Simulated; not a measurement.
# SnS: the cost of one run

Computed with an electronic-structure code (DFT PBE0, scalar-relativistic, plane waves, PAW, unless a step's input says otherwise).

**1. Starting point**

The structure is cubic, space group Fm-3m (No. 225). Conventional cell: a = 5.680 Å, b = 5.680 Å, c = 5.680 Å, α = 90.00°, β = 90.00°, γ = 90.00°. Sn (site symmetry m-3m) has 6 S at 2.84 Å in its first shell of neighbours. Around S (site symmetry m-3m) lie 6 Sn at 2.84 Å.

Coordinates:

```xyz
2
Lattice="0.0000 2.8400 2.8400 2.8400 0.0000 2.8400 2.8400 2.8400 0.0000" Properties=species:S:1:pos:R:3 pbc="T T T"
Sn    0.0000    0.0000    0.0000
S     2.8400    2.8400    2.8400
```

The cell was made up by rule, so the compound may not exist in this form.

The cell is the ideal cubic rocksalt prototype; whether it is the stable structure of this composition wasn't checked.

**2. Coarse point 1 of the search for the rest volume**

The input, input.yaml:

```yaml
crystal:
  lattice:
    - [0.0, 2.84, 2.84]
    - [2.84, 0.0, 2.84]
    - [2.84, 2.84, 0.0]
  atoms:
    - { symbol: Sn, position: [0.0, 0.0, 0.0] }
    - { symbol: S, position: [0.5, 0.5, 0.5] }
basis:
  ecutwfc: 420
kpoints:
  mp_grid: { grid: [6, 6, 6] }
hamiltonian:
  xc: pbe0
scf:
  occupations: { method: gaussian, width: 0.05 }
output:
  forces: true
  stress: true
  eigenvalues: true
```

Command:

```sh
> dft run input.yaml --threads 4 --pin off --max-ram 12288MiB --backend cpu --events-out ev --progress --plain --runs-dir out
```

What time and memory should one allow on 4 threads of Intel Xeon Platinum 8259CL at 2.50GHz (Skylake/Cascade Lake), shared host?

About 15 s, with a peak of 1.3 GiB.
